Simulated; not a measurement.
# PdC2: one candidate of a structure search, part 3 of 3

Where does this trial cell of PdC2 go when cell and atoms are let free?

DFT PBE, scalar-relativistic, plane waves, PAW. Earlier steps stand in the parts before.

### Step 4. Spin check on a coarse mesh

The input, input.yaml:

```yaml
crystal:
  lattice:
    - [6.2685924562, 0.0, 0.0]
    - [0.0, 6.2685924562, 0.0]
    - [0.0, 0.0, 6.2685924562]
  atoms:
    - { symbol: Pd, position: [0.0, 0.5, 0.5], spin: 1.0 }
    - { symbol: Pd, position: [0.5, 0.0, 0.5], spin: 1.0 }
    - { symbol: Pd, position: [0.5, 0.5, 0.0], spin: 1.0 }
    - { symbol: C, position: [0.318540343, 0.5, 0.5] }
    - { symbol: C, position: [0.681459657, 0.5, 0.5] }
    - { symbol: C, position: [0.5, 0.318540343, 0.5] }
    - { symbol: C, position: [0.5, 0.681459657, 0.5] }
    - { symbol: C, position: [0.5, 0.5, 0.318540343] }
    - { symbol: C, position: [0.5, 0.5, 0.681459657] }
basis:
  ecutwfc: 420
kpoints:
  mp_grid: { grid: [4, 4, 4] }
hamiltonian:
  xc: pbe
scf:
  occupations: { method: gaussian, width: 0.1 }
  lower_state_search: "off"
output:
  forces: true
  stress: true
  eigenvalues: true
  populations: true
magnetization:
  spin_polarized: true
```

Command:

```console
> dft run input.yaml --threads 1 --pin off --max-ram 2560MiB --backend cpu --events-out ev --progress --plain --runs-dir out
```

The log of the run, cut to the lines that bear on the results:

```text
[...]
SCF converged after 14 iterations
Magnetization: 2.0000 μB (40.0000 up, 38.0000 down)
Absolute magnetization: 2.0084 μB (∫|ρ↑−ρ↓|, with the PAW one-centre terms)
Spin contamination: 0.0016 ħ² per cell (⟨S²⟩ above its minimum at these occupations)
[...]
Free energy (F): -22409.572940 eV
[...]
E sigma→0 (E₀):  -22409.565911 eV
Entropy (-TS):   -0.014058 eV (-1.562 meV/atom)
Fermi energy:    1.908391 eV
[...]
--- Band table (eV; the first three rows and the last of 20) ---
[...]
--- Löwdin populations: 9 sites ---
  site symbol       q [e]    m [muB]
     0     Pd     17.1638     0.3983
     1     Pd     17.1638     0.3983
     2     Pd     17.1638     0.3983
     3      C      4.2502     0.0918
     4      C      4.2502     0.0918
     5      C      4.2502     0.0918
     6      C      4.2502     0.0918
     7      C      4.2502     0.0918
     8      C      4.2502     0.0918
  spilling = 0.012911 (of n_electrons = 78.000000)
```

Run time: 34 s. Hardware: 1 thread of Intel Xeon at 2.70GHz, shared host; peak memory 0.59 GiB.

By site:

```
atom  moment in the atom's sphere (μB)  Löwdin electrons
 Pd1                              0.28             17.16
 Pd2                              0.28             17.16
 Pd3                              0.28             17.16
  C4                              0.01              4.25
  C5                              0.01              4.25
  C6                              0.01              4.25
  C7                              0.01              4.25
  C8                              0.01              4.25
  C9                              0.01              4.25
```

The Löwdin counts miss 1.01 of the 78 electrons, which the atomic orbitals do not span, so they are no charges.

The same cell is solved with trial moments on Pd. The largest site moment that stays is 0.28 μB and the cell's total 2.00 μB. The workflow keeps spin only above 0.25 μB on a site, so spin is kept from here on.

### Step 5. Relaxation on the finer mesh

The end of the coarse run is made exact in the group found at a tolerance of 0.06 Å and reduced to its primitive cell.

The input, input.yaml:

```yaml
crystal:
  lattice:
    - [6.2685924562, 0.0, 0.0]
    - [0.0, 6.2685924562, 0.0]
    - [0.0, 0.0, 6.2685924562]
  atoms:
    - { symbol: Pd, position: [0.0, 0.5, 0.5], spin: 0.31 }
    - { symbol: Pd, position: [0.5, 0.0, 0.5], spin: 0.31 }
    - { symbol: Pd, position: [0.5, 0.5, 0.0], spin: 0.31 }
    - { symbol: C, position: [0.318540343, 0.5, 0.5] }
    - { symbol: C, position: [0.681459657, 0.5, 0.5] }
    - { symbol: C, position: [0.5, 0.318540343, 0.5] }
    - { symbol: C, position: [0.5, 0.681459657, 0.5] }
    - { symbol: C, position: [0.5, 0.5, 0.318540343] }
    - { symbol: C, position: [0.5, 0.5, 0.681459657] }
basis:
  ecutwfc: 420
kpoints:
  mp_grid: { grid: [6, 6, 6] }
hamiltonian:
  xc: pbe
scf:
  occupations: { method: gaussian, width: 0.1 }
output:
  forces: true
  stress: true
  eigenvalues: true
  populations: true
magnetization:
  spin_polarized: true
relax:
  adjacent_minimum: "off"
  f_tol: 0.01
  max_steps: 80
  cell: { stress_tol: 0.05 }
```

Command:

```console
> dft run input.yaml --threads 1 --pin off --max-ram 2560MiB --backend cpu --events-out ev --progress --plain --runs-dir out
```

The log of the run:

```text
Warning: RAYON_NUM_THREADS=1 ignored (pool sized by the plan → 1); use --threads N
Engine: dft, x86_64-unknown-linux-gnu
Pseudopotentials: kind: paw
Pseudopotential: Pd, paw, valence charge 18, recommended cutoff 420 eV (normal), Pd.paw
Pseudopotential: C, paw, valence charge 4, recommended cutoff 420 eV (normal), C.paw
Functional definition: PBE
  parameter kappa = 0.804
  parameter beta = 0.06672455060314922
  exchange = pbe_x(kappa = kappa, mu = beta*pi^2/3)
  correlation = pbe_c(beta = beta)
Crystal: 9 atoms, lattice volume = 246.326 Å³
Basis set: ecut = 420 eV, 4801 PW (Γ), exchange–correlation on 90×90×90 points (8 copies of the dense FFT grid, shifted against one another)
Bands: 49, of which v1, the nominal top of the filled ones, is band 39 counted from 1 (38 counted from 0)
Symmetry: 48 space group operations
Space group: Pm-3m (ITA 221), of the structure as read, at distance tolerance 6.3e-5 Å
Magnetic group: BNS 221.92 (UNI 1594), of the structure as read, at distance tolerance 6.3e-5 Å
k-points: 20 of 216
Non-local potential: Pd, projectors of the file, l = 0: 2, l = 1: 2, l = 2: 2, l = 3: 1
Non-local potential: C, projectors of the file, l = 0: 2, l = 1: 2, l = 2: 1
PAW form: soft (Blöchl's): semilocal exchange-correlation on the pseudo side does not see the compensation charge
PAW one-centre angular grid: Pd, 590 points (default); XC on 64 Gauss nodes
PAW one-centre angular grid: C, 110 points (default); XC on 64 Gauss nodes
Initial density: superposition of atomic densities (chi_scale 0.1, normalization cell)
Starting moments: Σ|m| = 0.93 μB on 3 of 9 sites
Initial wavefunctions: pseudopotential atomic-orbital guess
Functional: x = pbe(κ = 0.804, μ = 0.2195149727645171), c = pbe(β = 0.06672455060314922)
SCF iter   1: F=—  HF=-22420.601028 eV  |F-HF|=—  |Δ(HF+E_count)|=         —  Δρ=7.78e-2 (↑7.78e-2 ↓7.78e-2)  dr2=1.05e2  dr2_m=2.67e-2  M=1.245 μB ∫|m|=1.255 μB  β_m=1.00  ethr=3.10e-3  ⟨swp⟩=6.5  Hψ=7568  notcnv=0  defer=2
preconditioner: auto → none  [metal: Δε(μ)=0.011 eV  Ē_g=7.758 eV  σ=0.100 eV  W_gap=0.06  n_scr=56 (ndim 8)  ℏωp=17.1 eV  f_vac=0.446  D(μ)=19.94/eV (n_scr^D=250)  sad-step TF]
SCF iter   2: F=—  HF=-22410.082484 eV  |F-HF|=—  |Δ(HF+E_count)|=    1.05e1  Δρ=2.59e-2 (↑1.96e-2 ↓2.59e-2)  dr2=2.36e0  dr2_m=1.79e-1  M=1.741 μB ∫|m|=1.741 μB  β_m=1.00  ethr=3.10e-3  ⟨swp⟩=3.5  Hψ=5127  notcnv=0  defer=100
SCF iter   3: F=—  HF=-22409.628167 eV  |F-HF|=—  |Δ(HF+E_count)|=   4.54e-1  Δρ=1.40e-2 (↑1.25e-2 ↓1.40e-2)  dr2=6.08e-1  dr2_m=8.84e-3  M=1.999 μB ∫|m|=2.004 μB  β_m=1.00  ethr=3.03e-3  ⟨swp⟩=3.2  Hψ=3426  notcnv=0  defer=133
SCF iter   4: F=—  HF=-22409.545412 eV  |F-HF|=—  |Δ(HF+E_count)|=   8.28e-2  Δρ=5.33e-3 (↑5.33e-3 ↓5.17e-3)  dr2=8.45e-2  dr2_m=3.80e-4  M=2.000 μB ∫|m|=2.010 μB  β_m=0.30  ethr=7.80e-4  ⟨swp⟩=2.4  Hψ=3381  notcnv=0  defer=133
SCF iter   5: F=—  HF=-22409.558792 eV  |F-HF|=—  |Δ(HF+E_count)|=   1.34e-2  Δρ=9.37e-4 (↑8.69e-4 ↓9.37e-4)  dr2=2.84e-3  dr2_m=2.27e-4  M=2.000 μB ∫|m|=2.010 μB  β_m=0.30  ethr=1.08e-4  ⟨swp⟩=2.2  Hψ=2807  notcnv=0  defer=133
Mixer restart at iter 5: flushing history
spin-set hold released at iteration 5 (site moments contracting): the magnetisation degrees of freedom join the quasi-Newton model from the next iteration; the mixer history was flushed
SCF iter   6: F=—  HF=-22409.566781 eV  |F-HF|=—  |Δ(HF+E_count)|=   7.99e-3  Δρ=6.02e-4 (↑6.02e-4 ↓5.12e-4)  dr2=8.22e-4  dr2_m=1.24e-4  M=2.000 μB ∫|m|=2.011 μB  β_m=0.51  ethr=3.64e-6  ⟨swp⟩=2.0  Hψ=2629  notcnv=0  defer=133
SCF iter   7: F=—  HF=-22409.575263 eV  |F-HF|=—  |Δ(HF+E_count)|=   8.48e-3  Δρ=7.32e-4 (↑5.86e-4 ↓7.32e-4)  dr2=5.86e-3  dr2_m=3.63e-5  M=2.000 μB ∫|m|=2.011 μB  β_m=0.40  ethr=1.05e-6  ⟨swp⟩=2.5  Hψ=3579  notcnv=0  defer=133
SCF iter   8: F=—  HF=-22409.574843 eV  |F-HF|=—  |Δ(HF+E_count)|=   4.21e-4  Δρ=1.11e-4 (↑5.57e-5 ↓1.11e-4)  dr2=1.32e-5  dr2_m=1.16e-5  M=2.000 μB ∫|m|=2.011 μB  β_m=0.50  ethr=1.05e-6  ⟨swp⟩=2.0  Hψ=3302  notcnv=0  defer=133
SCF iter   9: F=—  HF=-22409.574700 eV  |F-HF|=—  |Δ(HF+E_count)|=   1.43e-4  Δρ=3.69e-5 (↑2.34e-5 ↓3.69e-5)  dr2=5.08e-7  dr2_m=1.85e-6  M=2.000 μB ∫|m|=2.011 μB  β_m=0.62  ethr=1.69e-8  ⟨swp⟩=2.0  Hψ=3313  notcnv=0  defer=133
SCF iter  10: F=—  HF=-22409.574700 eV  |F-HF|=—  |Δ(HF+E_count)|=   4.49e-7  Δρ=6.30e-6 (↑6.30e-6 ↓5.17e-6)  dr2=1.01e-8  dr2_m=7.14e-8  M=2.000 μB ∫|m|=2.011 μB  β_m=0.72  ethr=1.28e-10  ⟨swp⟩=14.4  Hψ=9557  notcnv=0
iter 11 did not close the SCF: its close was put off until two iterations running show no level that it waits for move by more than its bar (scf_convergence_deferred on its scf_iter line)
SCF iter  11: F=-22409.574700 eV  HF=-22409.574700 eV  |F-HF|=2.91e-9  |Δ(HF+E_count)|=   4.02e-8  Δρ=8.24e-7 (↑8.24e-7 ↓4.58e-7)  dr2=4.14e-9  dr2_m=4.61e-10  M=2.000 μB ∫|m|=2.011 μB  β_m=0.67  ethr=1.29e-11  ⟨swp⟩=4.0  Hψ=5540  notcnv=0
SCF iter  12: F=-22409.574700 eV  HF=-22409.574700 eV  |F-HF|=2.91e-10  |Δ(HF+E_count)|=  6.62e-10  Δρ=2.64e-7 (↑2.64e-7 ↓2.59e-7)  dr2=4.46e-10  dr2_m=1.05e-10  M=2.000 μB ∫|m|=2.011 μB  ethr=5.30e-12  ⟨swp⟩=1.0  Hψ=5079  notcnv=0
SCF 1 converged in 12 iterations: F = -22409.574700 eV  dr2 = 4.46e-10
relax step   1: F+E_penalty+E_count = -22409.57470029 eV  Δ(F+E_penalty+E_count) = +0.000e0 eV  max|allowed force component| = 4.686e-2 eV/Å  Δτ_max = 0.0000 Å  P = +0.042 GPa  Ω = 246.326 Å³  (12 SCF iters, dr2 threshold 1.00e-7 eV, accepted)
[... 15 lines left out ...]
relax step   2: F+E_penalty+E_count = -22409.57461088 eV  Δ(F+E_penalty+E_count) = +8.942e-5 eV  max|allowed force component| = 2.347e-2 eV/Å  Δτ_max = 0.0005 Å  P = +0.002 GPa  Ω = 246.575 Å³  energy of the carried Pulay correction = -2.382e-4 eV  (6 SCF iters, dr2 threshold 1.37e-7 eV, accepted)
[... 11 lines left out ...]
relax step   3: F+E_penalty+E_count = -22409.57454596 eV  Δ(F+E_penalty+E_count) = +6.492e-5 eV  max|allowed force component| = 2.768e-3 eV/Å  Δτ_max = 0.0004 Å  P = -0.006 GPa  Ω = 246.675 Å³  energy of the carried Pulay correction = -3.334e-4 eV  (6 SCF iters, dr2 threshold 3.44e-8 eV, accepted)
[... 10 lines left out ...]
relax step   4: F+E_penalty+E_count = -22409.57471134 eV  Δ(F+E_penalty+E_count) = -1.654e-4 eV  max|allowed force component| = 2.729e-3 eV/Å  Δτ_max = 0.0000 Å  P = -0.004 GPa  Ω = 246.675 Å³  stress off target by 4.07e-3 GPa  SCF on the basis re-selected at this cell (its energy is not comparable with the rows above)  (5 SCF iters)
basis re-selected at this cell: Δ(F+E_penalty+E_count) = -1.654e-4 eV, ΔP = +0.002 GPa vs the last step (what re-selecting the basis moved, of the pressure what is left beyond the Pulay correction that the steps carried, after the strain that the cell walked since its last selection, with what the two solves' SCF thresholds leave and, on support functions, any second-order correction that the steps lacked; it is no measure of the basis error at this ecutwfc). This SCF's stress stands 4.07e-3 GPa from its target on what of the cell is left free (relax.cell.stress_tol is 5.00e-2 GPa) and its largest allowed force component is 2.73e-3 eV/Å (relax.f_tol is 1.00e-2 eV/Å): within both
SCF converged after 5 iterations
Magnetization: 2.0000 μB (40.0000 up, 38.0000 down)
Absolute magnetization: 2.0082 μB (∫|ρ↑−ρ↓|, with the PAW one-centre terms)
Spin contamination: 0.0016 ħ² per cell (⟨S²⟩ above its minimum at these occupations)
Per-site moments (μB) at R_I (Å): [(0.2791241608059681, 0.8244563710265485), (0.2791241608059681, 0.8244563710265485), (0.2791241608059682, 0.8244563710265485), (0.012125868111430916, 0.6633384601123431), (0.012125868111430913, 0.6633384601123431), (0.012125868111430849, 0.6633384601123431), (0.012125868111430852, 0.6633384601123431), (0.012125868111430842, 0.6633384601123431), (0.012125868111430927, 0.6633384601123431)]
Free energy (F): -22409.574711 eV
Harris-Foulkes:  -22409.574711 eV  (|F-HF|=7.28e-12)
Internal energy: -22409.560781 eV  (E = F + TS)
E sigma→0 (E₀):  -22409.567746 eV
Entropy (-TS):   -0.013930 eV (-1.548 meV/atom)
Fermi energy:    1.901832 eV
--- Per-component energies (eV) ---
  E_band       = -1498.239790
  E_kinetic    = 2063.805009
  E_local      = -14592.991421  (includes V_loc(G=0)·N_el)
  E_nonlocal   = 816.963008
  E_hartree    = 6110.850264
  E_xc         = -786.341327
  E_vxc        = -980.470181  (∫ρ·V_xc dr)
  E_paw        = -11844.469547  (= ΣΔE_a)
  E_vpaw       = -1027.248055  (= ΣTr[D̂ρ^β])
  E_aug_tail   = 0.000683  (compensation charges beyond the density's cutoff)
  E_ewald      = -4177.377451
  E_smearing   = -0.013930  (= −TS)
  E_closure    = -0.000000  (closes the sum)
  Σ components = -22409.574711   (vs F -22409.574711, Δ=0.00e0)
--- Forces (eV/Å), atoms counted from 1 ---
  atom   1  Pd     0.00000000     0.00000000    -0.00000000
  atom   2  Pd    -0.00000000     0.00000000     0.00000000
  atom   3  Pd     0.00000000    -0.00000000     0.00000000
  atom   4  C      0.00272927     0.00000000     0.00000000
  atom   5  C     -0.00272927    -0.00000000    -0.00000000
  atom   6  C     -0.00000000     0.00272927     0.00000000
  atom   7  C      0.00000000    -0.00272927    -0.00000000
  atom   8  C     -0.00000000    -0.00000000     0.00272927
  atom   9  C      0.00000000     0.00000000    -0.00272927
  max |Σ_I F_I| component: 4.70e-17 eV/Å
--- Stress (GPa, compression-positive) ---
       -0.004066      -0.000000      -0.000000
       -0.000000      -0.004066       0.000000
       -0.000000       0.000000      -0.004066
  P = ⅓ Tr σ = -0.0041 GPa (-0.041 kbar)
--- Band table (eV; the first three rows and the last of 40) ---
  k-point 0 ↑: bands = ["-81.5284", "-81.5283", "-81.5283", "-47.9055", "-47.9055", "-47.9055", "-46.9816", "-46.9816", "-46.9816", "-46.9815", "-46.9815", "-46.9815", "-21.1814", "-11.7248", "-11.7248", "-11.7248", "-6.3452", "-5.4803", "-5.4803", "-4.7464", "-4.7464", "-4.7464", "-0.3492", "-0.3492", "-0.3492", "0.1262", "0.1262", "0.1262", "0.3434", "0.5899", "0.5899", "0.7627", "0.7627", "0.7627", "0.8384", "0.8384", "0.8384", "0.8730", "1.4536", "1.4536", "3.6055", "3.6055", "3.6055", "5.7047", "5.7047", "5.7047", "5.9199", "7.6138", "7.6138"]
[... 3 lines left out ...]
--- Relaxed structure (3 steps of the walk, 3 accepted, 1 SCFs on fresh bases) ---
  F+E_penalty+E_count = -22409.57471134 eV   max|allowed force component| = 2.729e-3 eV/Å   (the final SCF, on the basis selected at the relaxed cell)
  cell:  # Å, volume = 246.6749 Å³
    - [6.271551487970077, 2.4876595115001794e-34, 2.4876595115001794e-34]
    - [2.4876595115001794e-34, 6.271551487970077, 0.0]
    - [2.4876595115001794e-34, 0.0, 6.271551487970077]
  atoms:
    - { symbol: Pd, position: [3.843507418792094e-21, 0.5, 0.5] }
    - { symbol: Pd, position: [0.5, 3.843507418792139e-21, 0.5] }
    - { symbol: Pd, position: [0.5, 0.5, 1.9217537093960547e-21] }
    - { symbol: C, position: [0.3186902181084426, 0.5, 0.5] }
    - { symbol: C, position: [0.6813097818915574, 0.5, 0.5] }
    - { symbol: C, position: [0.5, 0.3186902181084426, 0.5] }
    - { symbol: C, position: [0.5, 0.6813097818915574, 0.5] }
    - { symbol: C, position: [0.5, 0.5, 0.3186902181084426] }
    - { symbol: C, position: [0.5, 0.5, 0.6813097818915574] }
--- Löwdin populations: 9 sites ---
  site symbol       q [e]    m [muB]
     0     Pd     17.1645     0.3988
     1     Pd     17.1645     0.3988
     2     Pd     17.1645     0.3988
     3      C      4.2498     0.0917
     4      C      4.2498     0.0917
     5      C      4.2498     0.0917
     6      C      4.2498     0.0917
     7      C      4.2498     0.0917
     8      C      4.2498     0.0917
  spilling = 0.012919 (of n_electrons = 78.000000)
```

It took 2.8 min on 1 thread of Intel Xeon at 2.70GHz, shared host; peak memory 0.72 GiB.

Relaxation path:

```csv
step,E - E(step 1) (eV/cell),largest force component (eV/Å),pressure (GPa),volume (Å³)
1,0.0000,0.0469,0.04,246.33
2,0.0001,0.0235,0.00,246.58
3,0.0002,0.0028,-0.01,246.67
4,0.0000,0.0027,0.00,246.67
```

Step 1 is the start. Step 4 repeats the geometry before it on a plane-wave basis chosen anew for that cell, so its energy need not be comparable with the rows above.

|  | before | after | change |
| --- | --- | --- | --- |
| a (Å) | 6.269 | 6.272 | 0.0 % |
| b (Å) | 6.269 | 6.272 | 0.0 % |
| c (Å) | 6.269 | 6.272 | 0.0 % |
| volume (Å³/atom) | 27.37 | 27.41 | +0.1 % |
| shortest distance (Å) | 1.609 | 1.608 | 0.0 % |
| space group (0.01 Å) | Pm-3m | Pm-3m | same |

Forces and stress were held to the start's 48 operations: a distortion of lower symmetry was not tested.

Per atom:

```csv
atom,moment in the atom's sphere (μB),Löwdin electrons
Pd1,0.28,17.16
Pd2,0.28,17.16
Pd3,0.28,17.16
C4,0.01,4.25
C5,0.01,4.25
C6,0.01,4.25
C7,0.01,4.25
C8,0.01,4.25
C9,0.01,4.25
```

The Löwdin counts miss 1.01 of the 78 electrons, which the atomic orbitals do not span, so they are no charges.

### Step 6. A run with other settings

The input, input.yaml:

```yaml
crystal:
  lattice:
    - [6.271551488, 0.0, 0.0]
    - [0.0, 6.271551488, 0.0]
    - [0.0, 0.0, 6.271551488]
  atoms:
    - { symbol: Pd, position: [0.0, 0.5, 0.5], spin: 2.0 }
    - { symbol: Pd, position: [0.5, 0.0, 0.5], spin: 0.31 }
    - { symbol: Pd, position: [0.5, 0.5, 0.0], spin: 0.31 }
    - { symbol: C, position: [0.3186902181, 0.5, 0.5] }
    - { symbol: C, position: [0.6813097819, 0.5, 0.5] }
    - { symbol: C, position: [0.5, 0.3186902181, 0.5] }
    - { symbol: C, position: [0.5, 0.6813097819, 0.5] }
    - { symbol: C, position: [0.5, 0.5, 0.3186902181] }
    - { symbol: C, position: [0.5, 0.5, 0.6813097819] }
basis:
  ecutwfc: 420
kpoints:
  mp_grid: { grid: [6, 6, 6] }
hamiltonian:
  xc: pbe
scf:
  occupations: { method: gaussian, width: 0.1 }
  max_iter: 100
output:
  forces: true
  eigenvalues: true
  stress: true
```

Command:

```console
> dft run input.yaml --threads 1 --pin off --max-ram 2560MiB --backend cpu --events-out ev --progress --plain --runs-dir out
```

The log of the run:

```text
Error: inconsistent input (magnetization.spin_polarized): false but per-atom `spin:`, `per_species`, `initial_magnetization`, `magnetic_field`, or `spin_locking` is set
```

It took 0.04 s on 1 thread of Intel Xeon at 2.70GHz, shared host; peak memory 0.036 GiB.

### Step 7. Diagnosis

The program refused the input before any cycle. It says: «inconsistent input (magnetization.spin_polarized): false but per-atom `spin:`, `per_species`, `initial_magnetization`, `magnetic_field`, or `spin_locking` is set»

The suspect setting: magnetization.spin_polarized is missing. Moments need two spin channels, and the input asks for one.

What to do: set magnetization.spin_polarized to true.

### Step 8. Summary of results

This closing draws on all 3 parts. Changes of volume or cell count from the first structure of part 1.

| quantity | value |
| --- | --- |
| symmetry at the end (tolerance 0.05 Å) | space group Pm-3m (No. 221) |
| conventional cell | a = 6.272 Å, b = 6.272 Å, c = 6.272 Å, α = 90.00°, β = 90.00°, γ = 90.00° |
| volume | 27.41 Å³/atom |
| energy over the elements | +1.63 eV/atom |
| gap on the mesh | none (metal) |
| total moment | 2.00 μB/cell |

**Reading.** The space group Pm-3m (No. 221) is kept, and the volume per atom grows by 80.2 % from the first guess. With a positive formation energy it can't be a ground state. No finished test with a distortion of lower symmetry is shown, so the end may be a saddle point. Other magnetic orders were not searched.
